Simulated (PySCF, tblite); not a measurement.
# C3H7BF2O: geometry, infrared bands and NMR shifts

Aim: predict the infrared bands and NMR shifts of C3H7BF2O (`BC[C@H](F)OCF`).

Programs: tblite 0.8.0 and PySCF 2.14.0, with density-fitted response routines of our own. Each step states its level of theory. These are calculated values for one molecule in the gas phase, unless marked as measured. Atoms count from 0, in the outputs and in this text.

## (1) The molecule as given

14 atoms, charge 0, multiplicity 1; geometry from: force field or distance geometry start.

Bonds of the start (Å): B0–C1 1.55, C1–C2 1.52, C2–F3 1.36, C2–O4 1.41, O4–C5 1.38, C5–F6 1.38, B0–H7 1.18, B0–H8 1.18, C1–H9 1.12, C1–H10 1.12, C2–H11 1.11, C5–H12 1.10, C5–H13 1.12.

## (2) Optimising the geometry with GFN2-xTB

What the job is given:

```
{"job": {"kind": "relax", "xc": "GFN2-xTB", "basis": "xTB"}, "charge": 0, "multiplicity": 1}
B     -2.379500     0.344900     0.135300
C     -0.975600     0.369700     0.798300
C      0.024600    -0.582100     0.155100
F     -0.396100    -1.876000     0.180000
O      1.177900    -0.525900     0.962300
C      2.247800    -0.070600     0.221500
F      2.042100     1.197800    -0.286000
H     -2.900600    -0.672000    -0.159900
H     -3.067800     1.298500     0.265700
H     -1.070100     0.202700     1.897300
H     -0.552400     1.392900     0.644700
H      0.218900    -0.247900    -0.882900
H      2.493700    -0.799600    -0.570000
H      3.136500    -0.032700     0.896400
```

On the command line:

```
> OMP_NUM_THREADS=1 python probes_run.py task.json out
```

One launch serves the whole session: the jobs run in the order shown.

Standard output:

```text
step      E/eV     max force
  0    -673.05136    1.607
  1    -673.18475    1.027
  2    -673.26914    0.564
  3    -673.30837    0.423
  4    -673.32876    0.277
  5    -673.33569    0.200
  6    -673.34136    0.211
  7    -673.34679    0.266
  8    -673.35363    0.234
  9    -673.36022    0.208
 10    -673.36569    0.211
 11    -673.36952    0.173
 12    -673.37230    0.151
 13    -673.37474    0.143
 14    -673.37716    0.120
 15    -673.37950    0.170
 16    -673.38167    0.167
 17    -673.38372    0.116
 18    -673.38565    0.110
 19    -673.38749    0.106
 20    -673.38929    0.128
 21    -673.39120    0.163
 22    -673.39361    0.174
 23    -673.39670    0.151
 24    -673.40003    0.174
 25    -673.40307    0.147
 26    -673.40572    0.115
 27    -673.40855    0.151
 28    -673.41183    0.175
 29    -673.41500    0.151
 30    -673.41786    0.147
 31    -673.42061    0.144
 32    -673.42288    0.117
 33    -673.42433    0.120
 34    -673.42542    0.188
 35    -673.42668    0.099
 36    -673.42850    0.083
 37    -673.43003    0.136
 38    -673.43270    0.180
 39    -673.43553    0.168
 40    -673.43959    0.137
 41    -673.44301    0.148
 42    -673.44565    0.150
 43    -673.44785    0.163
 44    -673.45038    0.176
 45    -673.45323    0.162
 46    -673.45737    0.148
 47    -673.45952    0.137
 48    -673.46299    0.119
 49    -673.46612    0.147
 50    -673.46884    0.198
 51    -673.47169    0.128
 52    -673.47393    0.094
 53    -673.47599    0.114
 54    -673.47771    0.126
 55    -673.48141    0.162
 56    -673.48622    0.190
 57    -673.48974    0.216
 58    -673.49292    0.147
 59    -673.49497    0.123
 60    -673.49703    0.108
 61    -673.49956    0.102
 62    -673.50252    0.121
 63    -673.50475    0.130
 64    -673.50608    0.128
 65    -673.50747    0.118
 66    -673.50909    0.102
 67    -673.51386    0.128
 68    -673.51539    0.101
 69    -673.51647    0.093
 70    -673.51793    0.072
 71    -673.51882    0.069
 72    -673.52003    0.059
 73    -673.52054    0.052
 74    -673.52091    0.048
 75    -673.52122    0.044
 76    -673.52153    0.042
 77    -673.52176    0.032
 78    -673.52192    0.037
 79    -673.52205    0.037
 80    -673.52218    0.034
 81    -673.52227    0.021
 82    -673.52232    0.018
 83    -673.52235    0.014
 84    -673.52238    0.013
 85    -673.52243    0.018
 86    -673.52247    0.014
 87    -673.52250    0.013
 88    -673.52252    0.013
 89    -673.52254    0.011
 90    -673.52258    0.013
 91    -673.52262    0.016
 92    -673.52268    0.023
 93    -673.52275    0.028
 94    -673.52284    0.028
 95    -673.52293    0.023
 96    -673.52299    0.015
 97    -673.52302    0.015
 98    -673.52304    0.014
 99    -673.52306    0.011
100    -673.52309    0.013
101    -673.52313    0.015
102    -673.52317    0.013
103    -673.52319    0.010
104    -673.52321    0.010
```

The steps of the relaxation: (not every step is listed)

```tsv
step	energy from step 0 (eV)	largest force (eV/Å)
0	0.0000	1.6071
1	-0.1334	1.0273
2	-0.2178	0.5643
3	-0.2570	0.4229
4	-0.2774	0.2775
5	-0.2843	0.2002
6	-0.2900	0.2110
7	-0.2954	0.2663
8	-0.3023	0.2341
17	-0.3324	0.1155
26	-0.3544	0.1151
35	-0.3753	0.0986
44	-0.3990	0.1757
53	-0.4246	0.1138
62	-0.4512	0.1210
71	-0.4675	0.0695
80	-0.4708	0.0343
89	-0.4712	0.0112
98	-0.4717	0.0140
99	-0.4717	0.0112
100	-0.4717	0.0131
101	-0.4718	0.0154
102	-0.4718	0.0130
103	-0.4718	0.0102
104	-0.4718	0.0099
```

Close pairs (by a distance rule), those that changed most:

```tsv
bond	before (Å)	after (Å)	change (Å)
C2–F3	1.361	1.385	+0.025
C1–H10	1.118	1.093	-0.025
C1–H9	1.116	1.093	-0.023
C5–H13	1.117	1.094	-0.022
B0–C1	1.553	1.570	+0.017
B0–H8	1.183	1.167	-0.016
B0–H7	1.180	1.167	-0.013
C2–O4	1.409	1.396	-0.013
```

The next job starts from the end point, and lists it.

## (3) Vibrational analysis with GFN2-xTB

What the job is given:

```
{"job": {"kind": "ir", "xc": "GFN2-xTB", "basis": "xTB"}, "charge": 0, "multiplicity": 1}
B     -2.545114     0.223175     0.203927
C     -1.138319     0.450465     0.862646
C      0.047001    -0.183361     0.155141
F     -0.097421    -1.561220     0.139864
O      1.218461     0.119574     0.850539
C      2.389280    -0.255243     0.233733
F      2.641870     0.549479    -0.852144
H     -2.646882    -0.265887    -0.850517
H     -3.492287     0.571934     0.789707
H     -1.126186     0.099921     1.897920
H     -0.939837     1.523830     0.923334
H      0.116533     0.115699    -0.902293
H      2.369235    -1.288141    -0.143021
H      3.202989    -0.100697     0.949024
```

Standard output:

```text
mode    cm-1     km/mol
  1      61.8      2.11
  2      74.3      4.46
  3     121.9      7.73
  4     150.1      4.22
  5     184.4      9.44
  6     264.2      7.15
  7     377.0      3.03
  8     412.3     16.03
  9     529.2      3.45
 10     572.3     13.81
 11     625.9      2.40
 12     792.6      2.31
 13     848.9     52.63
 14     909.9    328.75
 15     961.8     25.09
 16     965.7     86.71
 17     994.0    103.30
 18    1079.2     55.53
 19    1096.2     73.74
 20    1114.2    151.97
 21    1150.8     30.80
 22    1185.8     27.66
 23    1225.6     11.49
 24    1263.5     58.05
 25    1295.4     11.47
 26    1318.2     27.33
 27    1325.3     41.12
 28    1415.7     23.62
 29    1425.8      0.74
 30    2662.3     72.82
 31    2704.5    105.40
 32    2878.7     40.80
 33    2903.4     29.39
 34    2960.4      8.23
 35    2968.8     17.51
 36    2984.2      9.53
```

The strongest bands and the atoms that carry them (share of the mass-weighted mode):

```tsv
cm⁻¹	km/mol	atoms
910	328.8	C2 31 %, F3 18 %, H10 18 %
966	86.7	C5 36 %, F6 22 %, C1 12 %
994	103.3	C5 26 %, C2 24 %, H13 14 %
1096	73.7	C5 19 %, H13 19 %, O4 16 %, H12 15 %
1114	152.0	O4 32 %, C2 19 %, C5 18 %, H11 11 %
1264	58.0	C1 20 %, H9 15 %, H11 14 %, H10 14 %
2662	72.8	H8 51 %, H7 45 %
2704	105.4	H7 47 %, H8 42 %, B0 12 %
```

## (4) NMR shieldings: PBE0/pcSseg-1

Settings changed since step 3:

```diff
@@ -1,2 +1,2 @@
-{"job": {"kind": "ir", "xc": "GFN2-xTB", "basis": "xTB"}, "charge": 0, "multiplicity": 1}
+{"job": {"kind": "nmr", "xc": "PBE0", "basis": "pcSseg-1"}, "charge": 0, "multiplicity": 1}
 B     -2.545114     0.223175     0.203927
```

Method: GIAO PBE0/pcSseg-1 NMR shielding, non-relativistic, gas phase.

Standard output:

```text
coarse grid: 11944 points
cycle   1  E = -417.5948839861  dE =  7.668e-01  |g| = 8.238e-01  |ddm| = 3.064e+00
cycle   2  E = -417.5109113535  dE =  8.397e-02  |g| = 1.122e+00  |ddm| = 1.054e+00
cycle   3  E = -417.7089309496  dE = -1.980e-01  |g| = 5.628e-02  |ddm| = 6.185e-01
cycle   4  E = -417.7093876007  dE = -4.567e-04  |g| = 2.885e-02  |ddm| = 5.438e-02
cycle   5  E = -417.7095702652  dE = -1.827e-04  |g| = 5.574e-03  |ddm| = 2.483e-02
cycle   6  E = -417.7095755573  dE = -5.292e-06  |g| = 2.351e-03  |ddm| = 4.838e-03
final grid: 116856 points
cycle   7  E = -417.7737568096  dE = -4.501e-05  |g| = 9.951e-03  |ddm| = 2.233e-02
cycle   8  E = -417.7737435840  dE =  1.323e-05  |g| = 1.363e-02  |ddm| = 1.407e-02
cycle   9  E = -417.7737754815  dE = -3.190e-05  |g| = 8.370e-04  |ddm| = 7.606e-03
cycle  10  E = -417.7737756250  dE = -1.435e-07  |g| = 2.371e-04  |ddm| = 8.300e-04
cycle  11  E = -417.7737756344  dE = -9.365e-09  |g| = 9.520e-05  |ddm| = 1.933e-04
cycle  12  E = -417.7737756357  dE = -1.292e-09  |g| = 2.674e-05  |ddm| = 5.756e-05
cycle  13  E = -417.7737756358  dE = -1.132e-10  |g| = 5.702e-06  |ddm| = 2.086e-05
converged SCF energy = -417.7737756358

GIAO shielding tensors (ppm)
atom      isotropic    diamagn.    paramagn.     s11        s22        s33       span
  0 B       10.764     190.487    -179.722    -65.320    -35.625    133.238    198.558
  1 C      144.141     251.995    -107.854    114.940    156.493    160.989     46.049
  2 C       73.114     244.482    -171.368     49.499     73.623     96.222     46.723
  3 F      337.944     475.664    -137.720    238.761    378.053    397.018    158.258
  4 O      187.865     397.597    -209.732    145.717    162.686    255.193    109.476
  5 C       84.517     237.293    -152.777     58.231     80.366    114.953     56.722
  6 F      358.401     473.995    -115.595    245.272    376.757    453.173    207.900
  7 H       23.528      28.887      -5.359     14.742     27.301     28.542     13.801
  8 H       23.683      28.531      -4.848     16.354     26.860     27.835     11.480
  9 H       29.007      29.871      -0.864     25.127     28.499     33.395      8.269
 10 H       29.952      30.268      -0.316     25.249     29.321     35.288     10.039
 11 H       25.306      32.124      -6.818     22.632     25.805     27.481      4.849
 12 H       25.719      28.070      -2.351     21.536     26.802     28.819      7.283
 13 H       26.040      26.513      -0.473     21.392     26.203     30.524      9.132
```

Wall time 33 s (1 thread of Arm Neoverse N1, shared host); peak memory 0.71 GiB.

Shifts follow as δ = σ(reference) − σ, with reference shieldings (ppm) from runs at the same level and on the same kind of geometry: ¹H TMS 31.72, ¹³C TMS 186.9, ¹⁹F CFCl3 170.9, ¹⁷O H2O 336.1, ¹¹B BF3·OEt2 100.1. The references are single molecules in the gas phase, so shifts against H2O, NH3, PH3, H3PO4 or CFCl3 are not on the usual liquid scales and can be off by tens of ppm. Atoms listed in one row are averaged.

```tsv
atoms	environment	σ (ppm)	δ (ppm)	δ scaled to CDCl3
C2	sp3 CH bonded to F and O	73.1	113.8	109.2
C5	sp3 CH2 bonded to F and O	84.5	102.4	98.0
C1	sp3 CH2 bonded to B	144.1	42.8	39.8
H7, H8	hydrogen on a boron bonded to C	23.61	8.11	–
H11	hydrogen on an sp3 CH bonded to F and O	25.31	6.41	6.15
H12	hydrogen on an sp3 CH2 bonded to F and O	25.72	6.00	5.76
H13	hydrogen on an sp3 CH2 bonded to F and O	26.04	5.68	5.46
H9	hydrogen on an sp3 CH2 bonded to B	29.01	2.71	2.66
H10	hydrogen on an sp3 CH2 bonded to B	29.95	1.76	1.77
B0	boron bonded to C, 2 H	10.8	89.3	–
F3	fluorine on an sp3 carbon	337.9	-167.0	–
F6	fluorine on an sp3 carbon	358.4	-187.5	–
O4	ether oxygen	187.9	148.2	–
```

The scaled column applies a straight-line fit of computed shieldings to shifts measured in CDCl3, and one for carbons that bear F (root-mean-square error 0.16 ppm for H, 1.9 ppm for C).

Charges from the same density, by scheme (e):

```tsv
atoms	Mulliken	IAO	Hirshfeld	ESP fit
B0	0.21	0.09	0.18	0.49
C1	-0.45	-0.43	-0.15	-0.45
C2	0.42	0.36	0.13	0.63
F3	-0.34	-0.34	-0.12	-0.30
O4	-0.49	-0.37	-0.14	-0.44
C5	0.37	0.22	0.09	0.24
F6	-0.34	-0.33	-0.13	-0.25
```

Mayer bond orders: B0–C1 0.98, C1–C2 1.03, C2–F3 0.88, C2–O4 0.95, O4–C5 1.00, C5–F6 0.90.

## (5) Summary of results

| quantity | value |
| --- | --- |
| strongest single infrared mode (GFN2-xTB) | 910 cm⁻¹, 329 km/mol |
| zero-point energy (GFN2-xTB) | 62.6 kcal/mol |
| ¹³C shifts against TMS (PBE0/pcSseg-1) | 113.8, 102.4, 42.8 ppm |
| ¹H shifts against TMS (PBE0/pcSseg-1, means over atoms taken as alike) | 8.11, 6.41, 6.00, 5.68, 2.71, 1.76 ppm |
| ¹¹B shifts against BF3·OEt2 (PBE0/pcSseg-1) | 89.3 ppm |
| ¹⁹F shifts against CFCl3 (PBE0/pcSseg-1) | -167.0, -187.5 ppm |
| ¹⁷O shifts against H2O (PBE0/pcSseg-1) | 148.2 ppm |

**Reading.** The optimisation took 104 steps and gained 0.472 eV; among the close pairs (by a distance rule), C2–F3 changed most, from 1.361 to 1.385 Å. All 36 modes are real, so the xTB geometry is a minimum. The strongest single mode, at 910 cm⁻¹, has its largest shares on C2, F3 and H10 (the list is cut at 3 atoms). GFN2-xTB is a fitted tight-binding method: band positions and strengths are rough. Its intensities can rank the bands wrongly.
